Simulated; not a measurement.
# Alloy of GaP and AlP (3 of 48 Ga sites exchanged), 96 atoms, part 2 of 2

unnamed code, PAW. The steps go on from the part before.

### 3 Single point with HSE06

File in.yaml:

```yaml
crystal:
  lattice:
    - [11.495999, 0.000000, 0.000000]
    - [-0.000002, 13.289105, 0.000000]
    - [0.000000, 0.000000, 12.642715]
  atoms:
    - { symbol: Ga, position: [0.000489, 0.166487, 0.000052] }
    - { symbol: Ga, position: [0.000544, 0.166646, 0.500470] }
    - { symbol: Ga, position: [0.333518, 0.166696, 0.000051] }
    - { symbol: Ga, position: [0.333524, 0.166845, 0.500405] }
    - { symbol: Ga, position: [0.167159, 0.417136, 0.999895] }
    - { symbol: Ga, position: [0.167030, 0.416690, 0.500723] }
    - { symbol: Ga, position: [0.000257, 0.666817, 0.000620] }
    - { symbol: Ga, position: [0.000322, 0.667008, 0.500286] }
    - { symbol: Ga, position: [0.667096, 0.166776, 0.000321] }
    - { symbol: Ga, position: [0.667112, 0.166981, 0.500229] }
    - { symbol: Ga, position: [0.500670, 0.417018, 0.000083] }
    - { symbol: Ga, position: [0.500597, 0.416660, 0.500458] }
    - { symbol: Ga, position: [0.334054, 0.666915, 0.000538] }
    - { symbol: Ga, position: [0.334193, 0.667065, 0.500000] }
    - { symbol: Ga, position: [0.167129, 0.916670, 0.000302] }
    - { symbol: Ga, position: [0.167056, 0.916681, 0.500397] }
    - { symbol: Ga, position: [0.833650, 0.416845, 0.000211] }
    - { symbol: Ga, position: [0.833743, 0.416566, 0.500394] }
    - { symbol: Ga, position: [0.667071, 0.666772, 0.000521] }
    - { symbol: Ga, position: [0.666964, 0.666822, 0.500218] }
    - { symbol: Ga, position: [0.500723, 0.916938, 0.000134] }
    - { symbol: Ga, position: [0.500504, 0.916920, 0.500363] }
    - { symbol: Ga, position: [0.833746, 0.916968, 0.000563] }
    - { symbol: Ga, position: [0.833761, 0.916951, 0.500458] }
    - { symbol: Ga, position: [0.166698, 0.082904, 0.250301] }
    - { symbol: Ga, position: [0.166606, 0.083556, 0.750186] }
    - { symbol: Ga, position: [0.999665, 0.333230, 0.750284] }
    - { symbol: Ga, position: [0.500030, 0.083898, 0.250496] }
    - { symbol: Ga, position: [0.500159, 0.083969, 0.750330] }
    - { symbol: Ga, position: [0.333408, 0.333414, 0.750185] }
    - { symbol: Ga, position: [0.166749, 0.584484, 0.250555] }
    - { symbol: Ga, position: [0.999922, 0.833578, 0.250363] }
    - { symbol: Ga, position: [0.999940, 0.833813, 0.750529] }
    - { symbol: Ga, position: [0.833312, 0.083540, 0.250300] }
    - { symbol: Ga, position: [0.832969, 0.083408, 0.750163] }
    - { symbol: Ga, position: [0.666761, 0.333756, 0.249982] }
    - { symbol: Ga, position: [0.666767, 0.333889, 0.750425] }
    - { symbol: Ga, position: [0.500415, 0.583697, 0.250240] }
    - { symbol: Ga, position: [0.500291, 0.583775, 0.750087] }
    - { symbol: Ga, position: [0.333879, 0.833852, 0.250270] }
    - { symbol: Ga, position: [0.333851, 0.833869, 0.750439] }
    - { symbol: Ga, position: [0.833030, 0.583795, 0.250669] }
    - { symbol: Ga, position: [0.833059, 0.583745, 0.750230] }
    - { symbol: Ga, position: [0.666498, 0.834008, 0.250513] }
    - { symbol: Ga, position: [0.666690, 0.833700, 0.750414] }
    - { symbol: Al, position: [0.000317, 0.333697, 0.249715] }
    - { symbol: Al, position: [0.332957, 0.333794, 0.249820] }
    - { symbol: Al, position: [0.166839, 0.583773, 0.749859] }
    - { symbol: P, position: [0.000388, 0.166388, 0.186964] }
    - { symbol: P, position: [0.999928, 0.166643, 0.687358] }
    - { symbol: P, position: [0.333282, 0.166542, 0.186968] }
    - { symbol: P, position: [0.333462, 0.166843, 0.687283] }
    - { symbol: P, position: [0.166813, 0.418064, 0.186701] }
    - { symbol: P, position: [0.166692, 0.416501, 0.687371] }
    - { symbol: P, position: [0.999894, 0.667110, 0.187488] }
    - { symbol: P, position: [0.999675, 0.667322, 0.687169] }
    - { symbol: P, position: [0.666954, 0.167022, 0.187229] }
    - { symbol: P, position: [0.666839, 0.167351, 0.687227] }
    - { symbol: P, position: [0.500472, 0.417093, 0.186924] }
    - { symbol: P, position: [0.500243, 0.417014, 0.687366] }
    - { symbol: P, position: [0.333873, 0.667286, 0.187475] }
    - { symbol: P, position: [0.334072, 0.667372, 0.686911] }
    - { symbol: P, position: [0.166951, 0.916506, 0.187206] }
    - { symbol: P, position: [0.166996, 0.916849, 0.687326] }
    - { symbol: P, position: [0.833143, 0.417312, 0.187004] }
    - { symbol: P, position: [0.833566, 0.417117, 0.687332] }
    - { symbol: P, position: [0.666934, 0.667469, 0.187411] }
    - { symbol: P, position: [0.666838, 0.667105, 0.687173] }
    - { symbol: P, position: [0.500396, 0.917432, 0.187123] }
    - { symbol: P, position: [0.500436, 0.917411, 0.687314] }
    - { symbol: P, position: [0.833480, 0.916984, 0.187468] }
    - { symbol: P, position: [0.833488, 0.916903, 0.687286] }
    - { symbol: P, position: [0.166906, 0.083080, 0.437328] }
    - { symbol: P, position: [0.166901, 0.083115, 0.937034] }
    - { symbol: P, position: [0.000381, 0.333300, 0.437373] }
    - { symbol: P, position: [0.000312, 0.333291, 0.937264] }
    - { symbol: P, position: [0.500117, 0.083555, 0.437466] }
    - { symbol: P, position: [0.500150, 0.083598, 0.937267] }
    - { symbol: P, position: [0.333442, 0.333444, 0.437426] }
    - { symbol: P, position: [0.333657, 0.333437, 0.937139] }
    - { symbol: P, position: [0.166947, 0.583493, 0.437526] }
    - { symbol: P, position: [0.166918, 0.583834, 0.937358] }
    - { symbol: P, position: [0.000175, 0.833534, 0.437284] }
    - { symbol: P, position: [0.000153, 0.833362, 0.937506] }
    - { symbol: P, position: [0.833582, 0.083401, 0.437319] }
    - { symbol: P, position: [0.833468, 0.083401, 0.937150] }
    - { symbol: P, position: [0.666918, 0.333402, 0.436967] }
    - { symbol: P, position: [0.666933, 0.333327, 0.937265] }
    - { symbol: P, position: [0.500330, 0.583200, 0.437169] }
    - { symbol: P, position: [0.500212, 0.583541, 0.937075] }
    - { symbol: P, position: [0.333615, 0.833683, 0.437217] }
    - { symbol: P, position: [0.333757, 0.833459, 0.937425] }
    - { symbol: P, position: [0.833558, 0.583334, 0.437562] }
    - { symbol: P, position: [0.833519, 0.583414, 0.937233] }
    - { symbol: P, position: [0.666920, 0.833558, 0.437392] }
    - { symbol: P, position: [0.667085, 0.833361, 0.937374] }
kpoints:
  mp_grid: { grid: [1, 1, 1] }
hamiltonian:
  xc: hse06
scf:
  occupations: { method: fermi_dirac, width: 0.01 }
output:
  forces: true
  eigenvalues: true
  populations: true
  eigenstates: { kpoints: [[0, 0, 0]], e_range: [-6.0, 6.0], localisation: true }
```

Launch:

```console
> dft run in.yaml --threads 8 --pin off --max-ram 118750MiB --runs-dir r --events-out ev --progress --plain --backend cuda --devices 0,
```

The program printed:

```text
Pseudopotentials: kind: paw
Functional definition: HSE06
  parameter a = 0.25
  parameter omega = 0.11/bohr
  exchange = pbe_x - a*pbe_x_sr(omega) + a*exact_x_sr(omega)
  correlation = pbe_c
Crystal: 96 atoms, lattice volume = 1931.447 Å³
Basis set: ecut = 420 eV, 37821 PW (Γ), exchange–correlation on 160×180×180 points (8 copies of the dense FFT grid, shifted against one another)
Bands: 513, of which v1, the nominal top of the filled ones, is band 417 counted from 1 (416 counted from 0)
Symmetry: 1 space group operations
Space group: P1 (ITA 1), of the structure as read, at distance tolerance 1.2e-4 Å
k-points: 1
Non-local potential: Ga, projectors of the file, l = 0: 2, l = 1: 2, l = 2: 3, l = 3: 1
Non-local potential: Al, projectors of the file, l = 0: 2, l = 1: 2, l = 2: 1
Non-local potential: P, projectors of the file, l = 0: 2, l = 1: 2, l = 2: 2
PAW form: soft (Blöchl's): semilocal exchange-correlation on the pseudo side does not see the compensation charge
PAW frozen core: Ga, regenerated for the run's functional, and the local potential with it (the file was generated under x = pbe(κ = 0.804, μ = 0.2195149727645171), c = pbe(β = 0.06672455060314922))
PAW frozen core: Al, regenerated for the run's functional, and the local potential with it (the file was generated under x = pbe(κ = 0.804, μ = 0.2195149727645171), c = pbe(β = 0.06672455060314922))
PAW frozen core: P, regenerated for the run's functional, and the local potential with it (the file was generated under x = pbe(κ = 0.804, μ = 0.2195149727645171), c = pbe(β = 0.06672455060314922))
PAW one-centre angular grid: Ga, 590 points (default); XC on 64 Gauss nodes
PAW one-centre angular grid: Al, 110 points (default); XC on 64 Gauss nodes
PAW one-centre angular grid: P, 110 points (default); XC on 64 Gauss nodes
Initial density: superposition of atomic densities (neutral atoms: chi_scale 0, normalization atom), corrected by the library's trained network
Initial wavefunctions: pseudopotential atomic-orbital guess
Functional: x = pbe(κ = 0.804, μ = 0.2195149727645171), c = pbe(β = 0.06672455060314922), warm-up for x = pbe(κ = 0.804, μ = 0.2195149727645171) + 0.25 (exact − pbe) at short range (hse, ω = 0.20786987370883472 Å⁻¹), c = pbe(β = 0.06672455060314922); HSE06 as pw.x's `hse` composes it (authors' and Libxc's form: `xc: wpbeh`)
SCF iter   1: F=—  HF=-208157.677507 eV  |F-HF|=—  |Δ(HF+E_count)|=         —  Δρ=2.33e-3  dr2=8.30e-2  ethr=1.77e-3  ⟨swp⟩=8.0  Hψ=2251  notcnv=0
preconditioner: auto → none  [insulator: Δε(μ)=1.407 eV  Ē_g=13.704 eV  σ=0.010 eV  W_gap=1.00  n_scr=422 (ndim 8)  ℏωp=24.4 eV  f_vac=0.019  D(μ)=0.00/eV (n_scr^D=0)]
SCF iter   2: F=—  HF=-208157.689916 eV  |F-HF|=—  |Δ(HF+E_count)|=   1.24e-2  Δρ=1.04e-3  dr2=2.11e-2  ethr=9.95e-6  ⟨swp⟩=12.0  Hψ=1858  notcnv=0  defer=18
SCF iter   3: F=—  HF=-208157.695351 eV  |F-HF|=—  |Δ(HF+E_count)|=   5.43e-3  Δρ=5.45e-4  dr2=3.46e-2  ethr=2.53e-6  ⟨swp⟩=9.0  Hψ=1579  notcnv=0  defer=36
[... 4 lines left out ...]
SCF 1 stopped early in 6 iterations: F = -208157.690715 eV  dr2 = 7.53e-5
Initial density: handed on by an earlier stage of this run
Initial wavefunctions: those handed on with the density
Functional: x = pbe(κ = 0.804, μ = 0.2195149727645171) + 0.25 (exact − pbe) at short range (hse, ω = 0.20786987370883472 Å⁻¹), c = pbe(β = 0.06672455060314922); HSE06 as pw.x's `hse` composes it (authors' and Libxc's form: `xc: wpbeh`)
[... 1 line left out ...]
Frozen-core exchange: fock
[... 9 lines left out ...]
SCF 2 stopped early in 8 iterations: F = -208209.121050 eV  dr2 = 8.68e-5
  Residual-converged pass: ⟨swp⟩=4.0  Hψ=1525  notcnv=0  max |occ|·‖R‖ = 6.3e-6 eV (tolerance 6.7e-6 eV)  dr2=8.87e-5  dr2_onsite=3.29e-6  max |Δocc| = 0.0e0
hybrid outer 1: dexx = +3.999e-1 eV, tail = 9.88e-4 eV
[... 6 lines left out ...]
SCF iter   6: F=—  HF=-208209.113504 eV  |F-HF|=—  |Δ(HF+E_count)|=   1.12e-6  Δρ=2.64e-6  dr2=3.20e-7  ethr=2.27e-11  ⟨swp⟩=7.0  Hψ=1917  notcnv=0  defer=1
SCF iter   7: F=—  HF=-208209.113504 eV  |F-HF|=—  |Δ(HF+E_count)|=   4.94e-8  Δρ=8.59e-7  dr2=1.08e-7  ethr=2.27e-11  ⟨swp⟩=6.0  Hψ=1097  notcnv=0  defer=1
SCF iter   8: F=-208209.113504 eV  HF=-208209.113504 eV  |F-HF|=3.52e-9  |Δ(HF+E_count)|=   1.86e-8  Δρ=4.86e-7  dr2=1.39e-8  ethr=1.13e-11  ⟨swp⟩=3.0  Hψ=964  notcnv=0
SCF 3 converged in 8 iterations: F = -208209.113504 eV  dr2 = 1.39e-8
  Residual-converged pass: ⟨swp⟩=3.0  Hψ=1002  notcnv=0  max |occ|·‖R‖ = 3.0e-6 eV (tolerance 3.1e-6 eV)  dr2=1.37e-8  dr2_onsite=7.50e-10  max |Δocc| = 0.0e0
hybrid outer 2: dexx = +3.616e-5 eV, tail = 4.18e-7 eV, Δε = 3.26e-3 eV (about 7.73e-5 eV left of the loop's levels), ΔF = 7.48e-3 eV/Å (tail 8.13e-4)
NSCF: frozen V_eff on 1 k-points
hybrid SCF converged: 2 outer / 16 inner (+6 warm-up), last move |dexx| = 3.62e-5 eV, tail = 4.18e-7 eV
Stability not checked: this state was not tested for a lower state beside it, because the functional holds exact exchange (a hybrid, or Hartree-Fock), whose exchange loop this test does not read (fock_operator; see scf.lower_state_search)
Free energy (F): -208209.113500 eV
Harris-Foulkes:  -208209.113500 eV  (|F-HF|=3.52e-9)
Internal energy: -208209.113500 eV  (E = F + TS)
E sigma→0 (E₀):  -208209.113500 eV
Fermi energy:    7.853819 eV
--- Per-component energies (eV) ---
  E_band       = -4299.118849
  E_kinetic    = 8642.604048
  E_local      = -101976.868234  (includes V_loc(G=0)·N_el)
  E_nonlocal   = 20836.701515
  E_hartree    = 47371.042250
  E_xc         = -5008.229829
  E_vxc        = -4539.835388  (∫ρ·V_xc dr)
  E_exx        = -2569.956034  (= α·E_x^exact, valence–valence)
  E_paw        = -116989.093594  (= ΣΔE_a)
  E_vpaw       = -16863.877695  (= ΣTr[D̂ρ^β])
  E_aug_tail   = -0.004946  (compensation charges beyond the density's cutoff)
  E_ewald      = -58516.593953
  E_core_change = 1.285229  (= ΣΔE_core)
  E_smearing   = -0.000000  (= −TS)
  E_closure    = 0.000049  (closes the sum)
  Σ components = -208209.113500   (vs F -208209.113500, Δ=0.00e0)
--- Forces (eV/Å), atoms counted from 1 ---
  atom   1  Ga    -0.02288914     0.02725329     0.01639396
  atom   2  Ga    -0.02885553     0.02112347     0.01352596
[... 46 atoms left out ...]
  atom  49  P     -0.02694030     0.09690563     0.02055567
[... 1 atom left out ...]
  atom  51  P     -0.01464833     0.09558535     0.02380419
[... 1 atom left out ...]
  atom  53  P     -0.01659060    -0.13154494     0.07698966
  atom  54  P     -0.01574521     0.10009418     0.01618669
[... 4 atoms left out ...]
  atom  59  P     -0.06719898    -0.03459111     0.03884097
[... 15 atoms left out ...]
  atom  75  P      0.01159264    -0.00203092    -0.10157676
[... 3 atoms left out ...]
  atom  79  P      0.03012278     0.00320401    -0.09954638
[... 2 atoms left out ...]
  atom  82  P      0.02803366    -0.02325768    -0.09196253
[... 14 atoms left out ...]
  max |Σ_I F_I| component: 4.16e-4 eV/Å
--- Band table (eV) ---
[... 1 line left out ...]
--- Löwdin populations: 96 sites ---
  site symbol       q [e]
     0     Ga     12.8901
     1     Ga     12.8899
[... 94 atoms left out ...]
  spilling = 0.003031 (of n_electrons = 834.000000)
```

Run time: 66 s. Hardware: 1 × NVIDIA GB300 Max-Q with 8 threads of Arm Neoverse-V2, shared host; peak host memory 7.1 GiB.

Spacing of the frontier levels at the Γ point alone: 2.25 eV (6.729 to 8.980 eV).

The states next to the gap (eigenstates.tsv), from the top filled level:

```csv
level (eV),spin,filling,atoms sharing it,main element,its share,largest atom
-0.19,both,2.00,75.4,P,0.76,–
-0.03,both,2.00,72.6,P,0.78,–
0.00,both,2.00,72.9,P,0.78,–
2.25,both,0.00,77.7,Ga,0.50,–
2.27,both,0.00,77.9,P,0.49,–
2.45,both,0.00,90.6,Ga,0.48,–
2.51,both,0.00,89.1,Ga,0.50,–
2.81,both,0.00,89.2,P,0.49,–
```

On these atoms HSE06 leaves forces up to 0.15 eV/Å (on P53), as they were relaxed at another level of theory (and may have been on other k points).

### 4 Results

This closing draws on all 2 parts. Changes of volume or cell count from the first structure of part 1.

| level | time | k points | top filled to lowest empty (eV) |
| --- | --- | --- | --- |
| PBEsol, relaxation | 10 s (GPU) | (¼, ¼, ¼) | 1.63 |
| HSE06 | 66 s (GPU) | Γ | 2.25 |

```
     quantity                                                                         value
   relaxation                                              4 recorded steps, 0.83 eV gained
largest shift                                                0.06 Å (Ga26 and others alike)
 relaxed cell  a = 11.496 Å, b = 13.289 Å, c = 12.643 Å, α = 90.00°, β = 90.00°, γ = 90.00°
   mean bonds                                                      Al–P 2.361, Ga–P 2.355 Å
```

Relaxation gains 0.83 eV, with shifts up to 0.06 Å (Ga26 and others alike), while the volume changes by +0.0 %. The mean lengths differ by only 0.01 Å, over all coordinations together. Rows on different k points differ by sampling as well as by level. With one k point the spacing samples only the states that fold onto it, so it can exceed the gap over the zone.
